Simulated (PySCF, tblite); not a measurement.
# C₁₁H₁₂Se: geometry, infrared bands, NMR shifts, spin-spin couplings and electronic excitations

Aim: predict the infrared bands, NMR shifts, spin-spin couplings and electronic excitations of C₁₁H₁₂Se (`Cc1cc2[se]ccc2c(C)c1C`).

Computed with tblite 0.8.0 and PySCF 2.14.0, with density-fitted response routines of our own, on a single molecule in the gas phase. Atoms are numbered from 0 throughout.

### Step 1. The molecule as given

24 atoms, charge 0, multiplicity 1; geometry from: force field or distance geometry start.

Bonds of the start (Å): C0–C1 1.50, C1–C2 1.37, C2–C3 1.41, C3–Se4 1.86, Se4–C5 1.92, C5–C6 1.36, C6–C7 1.35, C7–C8 1.42, C8–C9 1.49, C8–C10 1.37, C10–C11 1.49, C10–C1 1.39, C7–C3 1.36, C0–H12 1.12, C0–H13 1.11, C0–H14 1.09, C2–H15 1.08, C5–H16 1.09, C6–H17 1.12, C9–H18 1.12, C9–H19 1.08, C9–H20 1.11, C11–H21 1.11, C11–H22 1.13, C11–H23 1.09.

### Step 2. Optimising the geometry with GFN2-xTB

The job: settings as JSON, then the geometry in Å.

```
{"job": {"kind": "relax", "xc": "GFN2-xTB", "basis": "xTB"}, "charge": 0, "multiplicity": 1}
C      2.991200     0.222600    -0.404000
C      1.516700     0.407600    -0.224900
C      0.954100     1.659000    -0.177600
C     -0.432600     1.825800    -0.012000
Se    -1.311400     3.466100     0.065200
C     -2.907800     2.422700     0.301500
C     -2.591000     1.095900     0.303700
C     -1.288900     0.786900     0.150100
C     -0.703100    -0.505900     0.112200
C     -1.534300    -1.729900     0.265600
C      0.643100    -0.663700    -0.065000
C      1.219100    -2.034700    -0.092200
H      3.453700     1.225000    -0.217100
H      3.295800    -0.487700     0.394800
H      3.247300    -0.141000    -1.404000
H      1.523000     2.570800    -0.276200
H     -3.910000     2.841900     0.427200
H     -3.386500     0.322600     0.438400
H     -1.420700    -2.363300    -0.652600
H     -2.598800    -1.551800     0.372400
H     -1.113900    -2.300600     1.124700
H      1.664200    -2.316000     0.880500
H      2.114200    -1.937900    -0.773700
H      0.565000    -2.794700    -0.529700
```

Launch:

```sh
$ OMP_NUM_THREADS=2 python probes_run.py task.json out
```

One launch serves the whole session: the jobs run in the order shown.

The program printed:

```text
step      E/eV     max force
  0    -893.12395    4.537
  1    -893.47049    2.013
  2    -893.57036    0.672
  3    -893.63469    0.645
  4    -893.68211    0.650
  5    -893.70760    0.265
  6    -893.72077    0.225
  7    -893.72908    0.221
  8    -893.73585    0.167
  9    -893.74089    0.158
 10    -893.74441    0.130
 11    -893.74663    0.123
 12    -893.74828    0.092
 13    -893.74991    0.101
 14    -893.75154    0.087
 15    -893.75295    0.098
 16    -893.75408    0.091
 17    -893.75511    0.085
 18    -893.75614    0.070
 19    -893.75696    0.057
 20    -893.75747    0.045
 21    -893.75781    0.042
 22    -893.75810    0.042
 23    -893.75835    0.038
 24    -893.75855    0.030
 25    -893.75871    0.044
 26    -893.75887    0.042
 27    -893.75899    0.021
 28    -893.75908    0.021
 29    -893.75914    0.020
 30    -893.75922    0.029
 31    -893.75932    0.029
 32    -893.75946    0.029
 33    -893.75963    0.036
 34    -893.75985    0.042
 35    -893.76017    0.051
 36    -893.76054    0.045
 37    -893.76088    0.038
 38    -893.76116    0.033
 39    -893.76142    0.042
 40    -893.76172    0.049
 41    -893.76208    0.048
 42    -893.76240    0.040
 43    -893.76259    0.025
 44    -893.76270    0.022
 45    -893.76276    0.017
 46    -893.76282    0.017
 47    -893.76287    0.019
 48    -893.76292    0.019
 49    -893.76297    0.015
 50    -893.76301    0.019
 51    -893.76305    0.018
 52    -893.76308    0.019
 53    -893.76311    0.013
 54    -893.76314    0.010
 55    -893.76317    0.012
 56    -893.76320    0.015
 57    -893.76322    0.012
 58    -893.76324    0.009
```

The steps of the relaxation: (not every step is listed)

```tsv
step	energy from step 0 (eV)	largest force (eV/Å)
0	0.0000	4.5370
1	-0.3465	2.0134
2	-0.4464	0.6718
3	-0.5107	0.6446
4	-0.5582	0.6503
5	-0.5836	0.2654
6	-0.5968	0.2248
7	-0.6051	0.2209
8	-0.6119	0.1672
12	-0.6243	0.0920
16	-0.6301	0.0914
20	-0.6335	0.0448
24	-0.6346	0.0301
28	-0.6351	0.0208
32	-0.6355	0.0287
36	-0.6366	0.0453
40	-0.6378	0.0493
44	-0.6387	0.0218
48	-0.6390	0.0190
52	-0.6391	0.0188
53	-0.6392	0.0132
54	-0.6392	0.0105
55	-0.6392	0.0122
56	-0.6392	0.0152
57	-0.6393	0.0121
58	-0.6393	0.0094
```

Close pairs (by a distance rule), those that changed most:

```tsv
bond	before (Å)	after (Å)	change (Å)
C6–C7	1.347	1.433	+0.086
Se4–C5	1.922	1.868	-0.054
C3–C7	1.356	1.408	+0.052
C11–H22	1.129	1.086	-0.043
C6–H17	1.118	1.077	-0.041
C0–H12	1.120	1.087	-0.033
C9–H18	1.121	1.090	-0.031
C9–H20	1.114	1.088	-0.025
```

The end geometry stands in the next job.

### Step 3. Infrared spectrum with GFN2-xTB

The job: settings as JSON, then the geometry in Å.

```
{"job": {"kind": "ir", "xc": "GFN2-xTB", "basis": "xTB"}, "charge": 0, "multiplicity": 1}
C      2.987928     0.295938    -0.362380
C      1.502805     0.436618    -0.201945
C      0.949821     1.702718    -0.153897
C     -0.417240     1.844826     0.002043
Se    -1.365959     3.470548     0.080021
C     -2.893729     2.415464     0.286238
C     -2.641841     1.091739     0.287882
C     -1.264157     0.727792     0.132398
C     -0.697588    -0.556109     0.098325
C     -1.564349    -1.771124     0.271264
C      0.674674    -0.694341    -0.090593
C      1.296606    -2.061331    -0.146867
H      3.462726     1.273625    -0.348866
H      3.408940    -0.304568     0.442653
H      3.233357    -0.186839    -1.308562
H      1.578606     2.578228    -0.235441
H     -3.858771     2.880087     0.387935
H     -3.434419     0.370415     0.391610
H     -1.639619    -2.324988    -0.665015
H     -2.567244    -1.499369     0.581179
H     -1.145064    -2.434139     1.025854
H      1.631456    -2.362093     0.847166
H      2.159439    -2.068644    -0.806964
H      0.591889    -2.804688    -0.506482
```

The program printed:

```text
mode    cm-1     km/mol
  1     -43.6      0.07
  2      82.4      0.27
  3      92.0      0.13
  4     143.6      1.07
  5     158.9      0.33
  6     193.6      0.21
  7     222.4      0.89
  8     270.5      0.17
  9     293.1      0.32
 10     320.4      1.19
 11     332.8      1.03
 12     383.9      0.18
 13     424.1      0.84
 14     428.7      0.20
 15     491.6      0.65
 16     495.4      0.16
 17     509.7      0.19
 18     570.9      1.54
 19     576.9      2.57
 20     657.9      1.69
 21     670.3     12.47
 22     747.8     14.77
 23     773.7     14.10
 24     787.9      6.93
 25     824.2      1.35
 26     848.7      7.57
 27     908.9     10.40
 28     979.3     12.59
 29    1015.1     14.92
 30    1016.5      7.82
 31    1029.0      0.83
 32    1033.7      2.08
 33    1071.0      9.30
 34    1087.0     12.13
 35    1097.5     11.76
 36    1188.5      7.24
 37    1203.0     16.67
 38    1262.2      5.18
 39    1305.1      0.53
 40    1335.4      4.73
 41    1400.2      0.81
 42    1402.9      5.57
 43    1408.3      4.98
 44    1427.6     63.28
 45    1442.0      8.46
 46    1473.0      9.18
 47    1474.1      8.05
 48    1486.7      7.96
 49    1495.0      4.42
 50    1497.4      2.77
 51    1513.9     32.40
 52    1516.9      5.22
 53    1554.5      0.31
 54    1580.9     14.78
 55    2986.7     34.28
 56    2993.6     19.44
 57    2995.3     34.37
 58    3015.9     21.69
 59    3021.8     27.55
 60    3045.8     22.93
 61    3049.8     14.11
 62    3061.6     24.49
 63    3066.9     26.98
 64    3077.5     13.70
 65    3101.0      7.04
 66    3113.0     38.78
```

Which atoms move in the most intense modes:

```tsv
cm⁻¹	km/mol	atoms
1428	63.3	C10 22 %, C8 21 %, C1 16 %
1514	32.4	C6 31 %, C5 25 %
2987	34.3	H21 91 %
2995	34.4	H14 81 %
3022	27.6	H20 89 %
3062	24.5	H23 83 %, H22 10 %
3067	27.0	H15 91 %
3113	38.8	H16 47 %, H17 44 %
```

### Step 4. Optimising the geometry at PBE0-D3(BJ)/def2-SVP

The job: settings as JSON, then the geometry in Å.

```
{"job": {"xc": "PBE0", "basis": "def2-SVP", "d3": "d3bj", "grid": 1, "shake": 0.01, "kind": "geom"}, "charge": 0, "multiplicity": 1}
C      3.008340     0.270380    -0.358200
C      1.497130     0.432090    -0.204100
C      0.929620     1.700400    -0.162550
C     -0.384010     1.847080    -0.001480
Se    -1.368770     3.463870     0.069470
C     -2.897640     2.420280     0.283850
C     -2.632260     1.089740     0.288120
C     -1.248700     0.733240     0.127350
C     -0.699420    -0.550700     0.117680
C     -1.567050    -1.773560     0.281290
C      0.665810    -0.697260    -0.081770
C      1.302410    -2.060420    -0.140170
H      3.434440     1.283840    -0.358460
H      3.392250    -0.301800     0.449660
H      3.228910    -0.197600    -1.308300
H      1.578080     2.592280    -0.227970
H     -3.856830     2.891200     0.385880
H     -3.443680     0.376260     0.397440
H     -1.641770    -2.332820    -0.662720
H     -2.592180    -1.492470     0.586090
H     -1.161450    -2.433530     1.016210
H      1.639030    -2.382430     0.838020
H      2.166530    -2.057080    -0.828540
H      0.586910    -2.801410    -0.512570
```

The program printed:

```text
step   0  E = -2826.59159055  max force = 0.064211
step   1  E = -2826.59958373  max force = 0.015750
step   2  E = -2826.59994287  max force = 0.003555
step   3  E = -2826.59988195  max force = 0.004088
step   4  E = -2826.60001353  max force = 0.000542
step   5  E = -2826.60001422  max force = 0.000577
step   6  E = -2826.60001997  max force = 0.000325
optimisation converged
```

Wall time 2.1 min (2 threads of Intel Xeon 6975P-C, shared host); peak memory 1.6 GiB.

The steps of the relaxation: (the energy doesn't fall at every step)

```tsv
step	energy from step 0 (eV)	largest force component (eV/Å)
0	0.0000	3.3019
1	-0.2175	0.8099
2	-0.2273	0.1828
3	-0.2256	0.2102
4	-0.2292	0.0279
5	-0.2292	0.0297
6	-0.2294	0.0167
```

Distances of close pairs at the start and the end, largest changes first:

```tsv
bond	before (Å)	after (Å)	change (Å)
C2–C3	1.332	1.392	+0.061
C0–H13	1.062	1.102	+0.040
C9–H20	1.068	1.101	+0.033
C0–C1	1.528	1.502	-0.025
C11–H21	1.083	1.105	+0.021
C0–H14	1.082	1.103	+0.021
C7–C8	1.397	1.415	+0.019
C3–Se4	1.894	1.876	-0.018
```

The end geometry stands in the next job.

```tsv
at the end point	value
point group (found at 0.08 Å tolerance)	C1
rotational constants (GHz, main isotopes)	1.310, 0.480, 0.354
dipole moment (D)	1.29
```

### Step 5. Shielding tensors: PBE0/pcSseg-1

The job: settings as JSON, then the geometry in Å.

```
{"job": {"kind": "nmr", "xc": "PBE0", "basis": "pcSseg-1"}, "charge": 0, "multiplicity": 1}
C      2.456847     0.464260    -0.541667
C      0.978312     0.654454    -0.356623
C      0.458755     1.944244    -0.321399
C     -0.909107     2.131227    -0.142440
Se    -1.818309     3.770985    -0.071142
C     -3.381005     2.781412     0.180963
C     -3.164542     1.442399     0.197357
C     -1.789438     1.038207     0.020010
C     -1.262039    -0.274765    -0.006954
C     -2.168750    -1.458738     0.183436
C      0.112105    -0.460365    -0.211043
C      0.685018    -1.850447    -0.253478
H      2.975782     1.432061    -0.571044
H      2.898851    -0.128982     0.275040
H      2.687403    -0.064797    -1.481384
H      1.128374     2.800328    -0.433617
H     -4.340410     3.285800     0.294480
H     -3.982876     0.733604     0.330900
H     -2.284286    -2.033995    -0.750669
H     -3.172338    -1.160719     0.508749
H     -1.772603    -2.152672     0.940377
H      0.997095    -2.189849     0.750402
H      1.572007    -1.907233    -0.898247
H     -0.039334    -2.584421    -0.630136
```

Method: GIAO PBE0/pcSseg-1 NMR shielding, non-relativistic, gas phase.

The program printed:

```text
coarse grid: 93976 points
cycle   1  E = -2826.7798434147  dE =  9.697e-01  |g| = 8.127e-01  |ddm| = 5.466e+00
cycle   2  E = -2826.7519236149  dE =  2.792e-02  |g| = 7.200e-01  |ddm| = 1.352e+00
cycle   3  E = -2826.8374005897  dE = -8.548e-02  |g| = 2.153e-01  |ddm| = 1.037e+00
cycle   4  E = -2826.8491110547  dE = -1.171e-02  |g| = 8.731e-02  |ddm| = 4.046e-01
cycle   5  E = -2826.8510923667  dE = -1.981e-03  |g| = 1.947e-02  |ddm| = 1.029e-01
cycle   6  E = -2826.8511943611  dE = -1.020e-04  |g| = 6.375e-03  |ddm| = 3.035e-02
cycle   7  E = -2826.8512037679  dE = -9.407e-06  |g| = 1.773e-03  |ddm| = 7.749e-03
final grid: 200832 points
cycle   8  E = -2826.8512937885  dE =  1.631e-06  |g| = 3.084e-03  |ddm| = 7.017e-03
cycle   9  E = -2826.8512867477  dE =  7.041e-06  |g| = 5.923e-03  |ddm| = 1.052e-02
cycle  10  E = -2826.8512963894  dE = -9.642e-06  |g| = 4.729e-04  |ddm| = 7.049e-03
cycle  11  E = -2826.8512964469  dE = -5.750e-08  |g| = 7.148e-05  |ddm| = 5.454e-04
cycle  12  E = -2826.8512964478  dE = -9.059e-10  |g| = 2.179e-05  |ddm| = 9.394e-05
converged SCF energy = -2826.8512964478

GIAO shielding tensors (ppm)
atom      isotropic    diamagn.    paramagn.     s11        s22        s33       span
  0 C      160.568     246.928     -86.360    144.304    157.017    180.382     36.077
  1 C       47.007     261.504    -214.496    -51.313     25.989    166.346    217.659
  2 C       55.843     251.143    -195.300    -42.854     59.851    150.532    193.386
  3 C       34.471     260.647    -226.177    -28.922     -1.956    134.291    163.213
  4 Se    1244.409    2995.752   -1751.342    898.668   1283.945   1550.614    651.946
  5 C       46.624     263.037    -216.413    -49.314     50.416    138.770    188.083
  6 C       54.515     245.017    -190.502    -33.536     57.471    139.610    173.146
  7 C       42.316     250.066    -207.750    -35.323     19.638    142.633    177.956
  8 C       47.847     259.490    -211.643    -43.599     23.668    163.473    207.072
  9 C      165.244     247.413     -82.168    158.384    158.626    178.723     20.339
 10 C       48.512     260.597    -212.085    -48.138     27.615    166.059    214.197
 11 C      167.412     247.607     -80.195    159.881    163.637    178.718     18.837
 12 H       29.113      29.375      -0.262     23.369     29.182     34.789     11.421
 13 H       28.844      29.851      -1.007     23.629     28.205     34.698     11.069
 14 H       28.679      29.233      -0.554     23.768     27.622     34.647     10.879
 15 H       23.620      32.930      -9.310     17.283     23.265     30.312     13.029
 16 H       23.847      29.619      -5.772     20.183     23.931     27.426      7.243
 17 H       23.744      30.647      -6.902     18.199     23.942     29.092     10.892
 18 H       28.727      29.053      -0.327     23.715     27.233     35.233     11.518
 19 H       28.394      30.819      -2.425     21.025     29.860     34.298     13.273
 20 H       28.847      30.226      -1.379     22.939     28.883     34.718     11.779
 21 H       29.084      29.912      -0.828     24.918     26.383     35.951     11.033
 22 H       28.951      30.827      -1.877     22.606     29.978     34.269     11.663
 23 H       28.914      30.894      -1.980     22.461     30.222     34.060     11.599
```

Wall time 43 s (2 threads of Intel Xeon 6975P-C, shared host); peak memory 2.2 GiB.

Shifts follow as δ = σ(reference) − σ, with reference shieldings (ppm) from runs at the same level and on the same kind of geometry: 1H TMS 31.27, 13C TMS 184.4, 77Se Me2Se 1770. The references are single molecules in the gas phase. Atoms listed in one row are averaged.

```tsv
atoms	environment	σ (ppm)	δ (ppm)
C3	ring-fusion aromatic carbon	34.5	149.9
C7	ring-fusion aromatic carbon	42.3	142.1
C5	aromatic CH next to the ring selenium	46.6	137.8
C1	substituted aromatic carbon	47.0	137.4
C8	substituted aromatic carbon	47.8	136.6
C10	substituted aromatic carbon	48.5	135.9
C6	aromatic CH	54.5	129.9
C2	aromatic CH	55.8	128.6
C0	methyl carbon on an aromatic ring	160.6	23.8
C9	methyl carbon on an aromatic ring	165.2	19.2
C11	methyl carbon on an aromatic ring	167.4	17.0
H15	hydrogen on an aromatic CH	23.62	7.65
H17	hydrogen on an aromatic CH	23.74	7.52
H16	hydrogen on an aromatic CH next to the ring selenium	23.85	7.42
H18, H19, H20	hydrogen on a methyl carbon on an aromatic ring	28.66	2.61
H12, H13, H14	hydrogen on a methyl carbon on an aromatic ring	28.88	2.39
H21, H22, H23	hydrogen on a methyl carbon on an aromatic ring	28.98	2.28
Se4	selenium bonded to 2 C, in a 5-membered ring	1244	525
```

Charges from the same density, by scheme (e):

```tsv
atoms	Mulliken	IAO	Hirshfeld	ESP fit
C0	-0.15	-0.41	-0.11	-0.47
C1	-0.30	0.01	0.00	0.04
C2	0.05	-0.17	-0.07	-0.19
C3	-0.34	-0.15	-0.05	-0.25
Se4	0.24	0.33	0.11	0.09
C5	-0.22	-0.32	-0.10	-0.31
C6	-0.06	-0.18	-0.08	-0.27
C7	0.04	-0.03	-0.03	0.23
C8	-0.21	0.01	0.00	-0.01
C9	-0.15	-0.42	-0.11	-0.42
C10	-0.25	-0.01	0.00	0.12
C11	-0.14	-0.42	-0.12	-0.38
```

Mayer bond orders: C0–C1 1.10, C1–C2 1.47, C2–C3 1.36, C3–Se4 1.13, Se4–C5 1.13, C5–C6 1.66, C6–C7 1.20, C7–C8 1.27, C8–C9 1.14, C8–C10 1.43, C10–C11 1.15, C10–C1 1.34, C7–C3 1.26.

Ring of atoms C1, C2, C3, C7, C8, C10: NICS(0) -8.8, NICS(1) -11.3, NICS(1)zz -26.4 ppm (means of both faces).

Ring of atoms C3, Se4, C5, C6, C7: NICS(0) -9.9, NICS(1) -9.3, NICS(1)zz -18.6 ppm (means of both faces).

[end of part 1 of 3]
